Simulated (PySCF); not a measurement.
**Ways to converge the SCF of LiCa**

The same problem is solved with other solver options, one edit a run.

Computed with PySCF 2.14.0. Level: method and basis as typed in the scripts.

3 further runs of the same task are left out: 3 that didn't finish.

**1. Starting geometry**

LiCa: 2 atoms, charge 0, spin multiplicity 2.

Bond lengths: Li1–Ca2 2.875 Å.

**2. Base script**

input.py reads:

```python
from pyscf import gto, scf

mol = gto.M(
    atom='Li 0 0 0; Ca 0 0 2.875',
    basis='lanl2dz',
    ecp={'Ca': 'lanl2dz'},
    charge=0,
    spin=1,
    verbose=4,
)
mf = scf.ROHF(mol)
mf = mf.density_fit(auxbasis='def2-universal-jkfit')
mf.kernel()
mf.mulliken_pop()
mf.dip_moment()
print('orbital energies (hartree):', mf.mo_energy[..., max(0, mol.nelec[1]-3):mol.nelec[0]+3].round(4))
```

The run is started by

```console
$ OMP_NUM_THREADS=1 python input.py
```

Its log is not repeated here.

In short: E(SCF) = -43.631890 Eh, 11 cycles, μ = 2.59 D.

The bond length is a typed value, not an optimised one.

**3. Initial guess hcore**

Run 1 changes initial guess: minao → hcore.

Changes to input.py since step 2:

```diff
@@ -12,2 +12,3 @@
 mf = mf.density_fit(auxbasis='def2-universal-jkfit')
+mf.init_guess = 'hcore'
 mf.kernel()
```

The run is started by

```console
$ OMP_NUM_THREADS=1 python input.py
```

Standard output, cut to the lines that bear on the results:

```text
[lines on the frontier levels of each cycle are left out]
PySCF version 2.14.0

[INPUT] verbose = 4
[INPUT] num. atoms = 2
[INPUT] num. electrons = 13
[INPUT] charge = 0
[INPUT] spin (= nelec alpha-beta = 2S) = 1
[INPUT] symmetry False subgroup None
[INPUT] Mole.unit = angstrom
[INPUT] Symbol           X                Y                Z      unit          X                Y                Z       unit  Magmom
[INPUT]  1 Li     0.000000000000   0.000000000000   0.000000000000 AA    0.000000000000   0.000000000000   0.000000000000 Bohr   0.0
[INPUT]  2 Ca     0.000000000000   0.000000000000   2.875000000000 AA    0.000000000000   0.000000000000   5.432962608125 Bohr   0.0

nuclear repulsion = 5.52184915742609
number of shells = 10
number of NR pGTOs = 42
number of NR cGTOs = 21
basis = lanl2dz
ecp = {'Ca': 'lanl2dz'}

******** <class 'pyscf.df.df_jk.DFROHF'> ********
method = DFROHF
initial guess = hcore
damping factor = 0
level_shift factor = 0
DIIS = <class 'pyscf.scf.diis.CDIIS'>
diis_start_cycle = 1
diis_space = 8
diis_damp = 0
SCF conv_tol = 1e-09
SCF conv_tol_grad = None
SCF max_cycles = 50
direct_scf = False
num. doubly occ = 6  num. singly occ = 1
Set gradient conv threshold to 3.16228e-05
Initial guess from hcore.
******** <class 'pyscf.df.df.DF'> ********
auxbasis = def2-universal-jkfit
init E= -43.1162026868209

cycle= 1 E= -43.586753341427  delta_E= -0.471  |g|= 0.0645  |ddm|= 5.79
cycle= 2 E= -43.6206231637776  delta_E= -0.0339  |g|= 0.042  |ddm|= 1.28
cycle= 3 E= -43.6289893255869  delta_E= -0.00837  |g|= 0.0265  |ddm|= 0.598
cycle= 4 E= -43.630887930622  delta_E= -0.0019  |g|= 0.0146  |ddm|= 0.234
cycle= 5 E= -43.6318719568909  delta_E= -0.000984  |g|= 0.00158  |ddm|= 0.249
cycle= 6 E= -43.6318838967767  delta_E= -1.19e-05  |g|= 0.000702  |ddm|= 0.0202
cycle= 7 E= -43.6318884605319  delta_E= -4.56e-06  |g|= 0.00036  |ddm|= 0.00758
cycle= 8 E= -43.6318899582359  delta_E= -1.5e-06  |g|= 0.000145  |ddm|= 0.00689
cycle= 9 E= -43.6318902269142  delta_E= -2.69e-07  |g|= 4.49e-05  |ddm|= 0.00406
cycle= 10 E= -43.6318902378559  delta_E= -1.09e-08  |g|= 3.47e-06  |ddm|= 0.000941
cycle= 11 E= -43.6318902378898  delta_E= -3.39e-11  |g|= 7.91e-07  |ddm|= 4.44e-05
Extra cycle  E= -43.6318902378909  delta_E= -1.07e-12  |g|= 2e-07  |ddm|= 7.27e-06
converged SCF energy = -43.6318902378909
 ** Mulliken pop  **
pop of  0 Li 1s           1.99974
pop of  0 Li 2s           0.59577
pop of  0 Li 3s           0.26566
pop of  0 Li 2px          0.00011
pop of  0 Li 2py          0.00011
pop of  0 Li 2pz          0.13426
pop of  0 Li 3px         -0.00008
pop of  0 Li 3py         -0.00008
pop of  0 Li 3pz         -0.02991
pop of  1 Ca 3s           2.01011
pop of  1 Ca 4s           0.23808
pop of  1 Ca 5s           1.10946
pop of  1 Ca 3px          1.99128
pop of  1 Ca 3py          1.99128
pop of  1 Ca 3pz          1.99554
pop of  1 Ca 4px          0.00874
pop of  1 Ca 4py          0.00874
pop of  1 Ca 4pz          0.35730
pop of  1 Ca 5px         -0.00005
pop of  1 Ca 5py         -0.00005
pop of  1 Ca 5pz          0.32400
 ** Mulliken atomic charges  **
charge of    0Li =      0.03442
charge of    1Ca =     -0.03442
Dipole moment(X, Y, Z, Debye):  0.00000, -0.00000, -2.58622
orbital energies (hartree): [-1.352  -1.35   -0.223  -0.0635  0.0158  0.0158  0.0302]
```

It took 0.76 s on 1 thread of Arm Neoverse V1, shared host.

Result: E(SCF) = -43.631890 Eh (no change), 11 cycles, μ = 2.59 D.

**4. Level shift 0.1 hartree**

Run 2 changes level shift: none → 0.1 hartree.

Changes to input.py since step 2:

```diff
@@ -12,2 +12,3 @@
 mf = mf.density_fit(auxbasis='def2-universal-jkfit')
+mf.level_shift = 0.1
 mf.kernel()
```

The run is started by

```console
$ OMP_NUM_THREADS=1 python input.py
```

Standard output, cut to the lines that bear on the results:

```text
[lines on the frontier levels of each cycle are left out]
[... 22 set-up lines left out, the same as in an earlier log ...]
initial guess = minao
[... 1 set-up line left out, the same as in an earlier log ...]
level_shift factor = 0.1
[... 12 set-up lines left out, the same as in an earlier log ...]
init E= -46.3636123546041
cycle= 1 E= -43.3281279398553  delta_E= 3.04  |g|= 0.641  |ddm|= 5.74
cycle= 2 E= -43.623744832908  delta_E= -0.296  |g|= 0.082  |ddm|= 5.68
cycle= 3 E= -43.6301374950184  delta_E= -0.00639  |g|= 0.0211  |ddm|= 0.502
cycle= 4 E= -43.6311927084912  delta_E= -0.00106  |g|= 0.00979  |ddm|= 0.144
cycle= 5 E= -43.6316064211439  delta_E= -0.000414  |g|= 0.00433  |ddm|= 0.0615
cycle= 6 E= -43.6317883512295  delta_E= -0.000182  |g|= 0.00224  |ddm|= 0.0633
cycle= 7 E= -43.6318738364254  delta_E= -8.55e-05  |g|= 0.00088  |ddm|= 0.0588
cycle= 8 E= -43.6318880672064  delta_E= -1.42e-05  |g|= 0.000367  |ddm|= 0.021
cycle= 9 E= -43.6318899607864  delta_E= -1.89e-06  |g|= 0.000149  |ddm|= 0.00756
cycle= 10 E= -43.631890204184  delta_E= -2.43e-07  |g|= 5.99e-05  |ddm|= 0.00261
cycle= 11 E= -43.6318902337409  delta_E= -2.96e-08  |g|= 2.24e-05  |ddm|= 0.00105
cycle= 12 E= -43.6318902374129  delta_E= -3.67e-09  |g|= 7.7e-06  |ddm|= 0.000363
cycle= 13 E= -43.6318902378389  delta_E= -4.26e-10  |g|= 2.54e-06  |ddm|= 0.000113
Extra cycle  E= -43.6318902378854  delta_E= -4.64e-11  |g|= 1.38e-06  |ddm|= 3.73e-05
converged SCF energy = -43.6318902378854
 ** Mulliken pop  **
pop of  0 Li 1s           1.99974
pop of  0 Li 2s           0.59577
pop of  0 Li 3s           0.26566
pop of  0 Li 2px          0.00011
pop of  0 Li 2py          0.00011
pop of  0 Li 2pz          0.13426
pop of  0 Li 3px         -0.00008
pop of  0 Li 3py         -0.00008
pop of  0 Li 3pz         -0.02992
pop of  1 Ca 3s           2.01011
pop of  1 Ca 4s           0.23808
pop of  1 Ca 5s           1.10947
pop of  1 Ca 3px          1.99128
pop of  1 Ca 3py          1.99128
pop of  1 Ca 3pz          1.99554
pop of  1 Ca 4px          0.00874
pop of  1 Ca 4py          0.00874
pop of  1 Ca 4pz          0.35730
pop of  1 Ca 5px         -0.00005
pop of  1 Ca 5py         -0.00005
pop of  1 Ca 5pz          0.32400
 ** Mulliken atomic charges  **
charge of    0Li =      0.03443
charge of    1Ca =     -0.03443
Dipole moment(X, Y, Z, Debye): -0.00000,  0.00000, -2.58618
orbital energies (hartree): [-1.352  -1.35   -0.223  -0.0635  0.0158  0.0158  0.0302]
```

Wall time 0.84 s (1 thread of Arm Neoverse V1, shared host).

Result: E(SCF) = -43.631890 Eh (no change), 13 cycles, μ = 2.59 D.

**5. Smearing width 0.005 hartree**

Run 3 changes smearing width: none → 0.005 hartree.

Changes to input.py since step 2:

```diff
@@ -12,2 +12,3 @@
 mf = mf.density_fit(auxbasis='def2-universal-jkfit')
+mf = scf.addons.smearing_(mf, sigma=0.005, method='fermi')
 mf.kernel()
```

The run is started by

```console
$ OMP_NUM_THREADS=1 python input.py
```

Standard output:

```text
[... 20 set-up lines left out, the same as in an earlier log ...]
******** <class 'pyscf.scf.smearing.SmearingDFRHF'> ********
method = SmearingDFRHF
[... 12 set-up lines left out, the same as in an earlier log ...]
WARN: Invalid number of electrons 13 for RHF method.
[... 2 set-up lines left out, the same as in an earlier log ...]
Initial guess from minao.
[... 2 set-up lines left out, the same as in an earlier log ...]
init E= -46.3636123546041
    sigma = 0.005  Optimized mu = 0.0280442073627  entropy = 2.57014957445
    Total E(T) = -43.2184186236941  Free energy = -43.2312693715664  E0 = -43.2248439976302
cycle= 1 E= -43.2184186236941  delta_E= 3.15  |g|= 0.476  |ddm|= 5.17
    sigma = 0.005  Optimized mu = -0.133888164755  entropy = 1.38821481211
    Total E(T) = -43.5705500193668  Free energy = -43.5774910934274  E0 = -43.5740205563971
cycle= 2 E= -43.5705500193668  delta_E= -0.352  |g|= 0.191  |ddm|= 5.05
    sigma = 0.005  Optimized mu = -0.0641763225346  entropy = 1.38633505591
    Total E(T) = -43.5871513145816  Free energy = -43.5940829898611  E0 = -43.5906171522214
cycle= 3 E= -43.5871513145816  delta_E= -0.0166  |g|= 0.0449  |ddm|= 0.694
    sigma = 0.005  Optimized mu = -0.0701078864543  entropy = 1.38629935481
    Total E(T) = -43.5878640798802  Free energy = -43.5947955766542  E0 = -43.5913298282672
cycle= 4 E= -43.5878640798802  delta_E= -0.000713  |g|= 0.00579  |ddm|= 0.125
    sigma = 0.005  Optimized mu = -0.0702997520553  entropy = 1.38630071055
    Total E(T) = -43.587951710734  Free energy = -43.5948832142867  E0 = -43.5914174625104
cycle= 5 E= -43.587951710734  delta_E= -8.76e-05  |g|= 0.00162  |ddm|= 0.039
    sigma = 0.005  Optimized mu = -0.0699676568788  entropy = 1.38630114393
    Total E(T) = -43.5879685871005  Free energy = -43.5949000928202  E0 = -43.5914343399603
cycle= 6 E= -43.5879685871005  delta_E= -1.69e-05  |g|= 0.000247  |ddm|= 0.0305
    sigma = 0.005  Optimized mu = -0.0699074957746  entropy = 1.38630113999
    Total E(T) = -43.5879692573279  Free energy = -43.5949007630279  E0 = -43.5914350101779
cycle= 7 E= -43.5879692573279  delta_E= -6.7e-07  |g|= 0.000125  |ddm|= 0.00937
    sigma = 0.005  Optimized mu = -0.0699055954427  entropy = 1.38630115284
    Total E(T) = -43.5879692961639  Free energy = -43.5949008019281  E0 = -43.591435049046
cycle= 8 E= -43.5879692961639  delta_E= -3.88e-08  |g|= 1.62e-05  |ddm|= 0.00261
    sigma = 0.005  Optimized mu = -0.0699136321547  entropy = 1.38630114728
    Total E(T) = -43.5879692984023  Free energy = -43.5949008041387  E0 = -43.5914350512705
cycle= 9 E= -43.5879692984023  delta_E= -2.24e-09  |g|= 2.85e-06  |ddm|= 0.000561
    sigma = 0.005  Optimized mu = -0.0699122398053  entropy = 1.38630114809
    Total E(T) = -43.5879692984688  Free energy = -43.5949008042092  E0 = -43.591435051339
cycle= 10 E= -43.5879692984688  delta_E= -6.65e-11  |g|= 3.67e-07  |ddm|= 0.000107
    sigma = 0.005  Optimized mu = -0.0699124753786  entropy = 1.38630114799
    Total E(T) = -43.58796929847  Free energy = -43.5949008042099  E0 = -43.5914350513399
Extra cycle  E= -43.58796929847  delta_E= -1.19e-12  |g|= 1.69e-07  |ddm|= 5.76e-06
converged SCF energy = -43.58796929847
 ** Mulliken pop  **
pop of  0 Li 1s           1.99975
pop of  0 Li 2s           0.56261
pop of  0 Li 3s           0.15788
pop of  0 Li 2px          0.00010
pop of  0 Li 2py          0.00010
pop of  0 Li 2pz          0.13262
pop of  0 Li 3px         -0.00009
pop of  0 Li 3py         -0.00009
pop of  0 Li 3pz          0.05001
pop of  1 Ca 3s           2.00955
pop of  1 Ca 4s           0.26691
pop of  1 Ca 5s           1.28766
pop of  1 Ca 3px          1.99126
pop of  1 Ca 3py          1.99126
pop of  1 Ca 3pz          1.99350
pop of  1 Ca 4px          0.00873
pop of  1 Ca 4py          0.00873
pop of  1 Ca 4pz          0.16648
pop of  1 Ca 5px         -0.00001
pop of  1 Ca 5py         -0.00001
pop of  1 Ca 5pz          0.37305
 ** Mulliken atomic charges  **
charge of    0Li =      0.09710
charge of    1Ca =     -0.09710
Dipole moment(X, Y, Z, Debye): -0.00000,  0.00000, -0.90989
orbital energies (hartree): [-1.3636 -1.3633 -0.2328 -0.0699  0.0108  0.0108  0.0302]
```

Wall time 0.89 s (1 thread of Arm Neoverse V1, shared host).

The smearing width (0.005 hartree) was meant as a poor choice, so the numbers below may not describe LiCa as the base run means it. Outcome: E(SCF) = -43.587969 Eh, 10 cycles, μ = 0.91 D.

Smearing with one chemical potential does not keep the typed spin. The energy is that at the smeared occupations, without the entropy term. Smearing with one chemical potential need not keep the typed spin, and ⟨S²⟩ has no meaning at fractional occupations.

**6. Comparison**

```
                                       run  E(SCF) (hartree)  from base (eV)  cycles  SCF dipole (D)
                                      base        -43.631890               0      11            2.59
                       initial guess hcore        -43.631890          0.0000      11            2.59
                   level shift 0.1 hartree        -43.631890          0.0000      13            2.59
smearing width 0.005 hartree (poor choice)        -43.587969  not comparable      10            0.91
```

Wall time on 1 thread of Arm Neoverse V1, shared host, start-up included: base 0.78 s; initial guess hcore 0.76 s; level shift 0.1 hartree 0.84 s; smearing width 0.005 hartree (poor choice) 0.89 s.

Distance from each run's final energy (log10 hartree) by cycle:

```
                                       run  cycle 1  cycle 2  cycle 3  cycle 5  cycle 8  cycle 12
                                      base     -0.5     -2.1     -3.0     -3.4     -6.0      done
                       initial guess hcore     -1.3     -1.9     -2.5     -4.7     -6.6      done
                   level shift 0.1 hartree     -0.5     -2.1     -2.8     -3.5     -5.7      -9.3
smearing width 0.005 hartree (poor choice)     -0.4     -1.8     -3.1     -4.8     -8.6      done
```

What this shows: With initial guess hcore or level shift 0.1 hartree the SCF ends at the base energy. With initial guess hcore, level shift 0.1 hartree the path hardly changes: 11 to 13 cycles against 11. Rows marked «poor choice» come from settings spoiled on purpose.
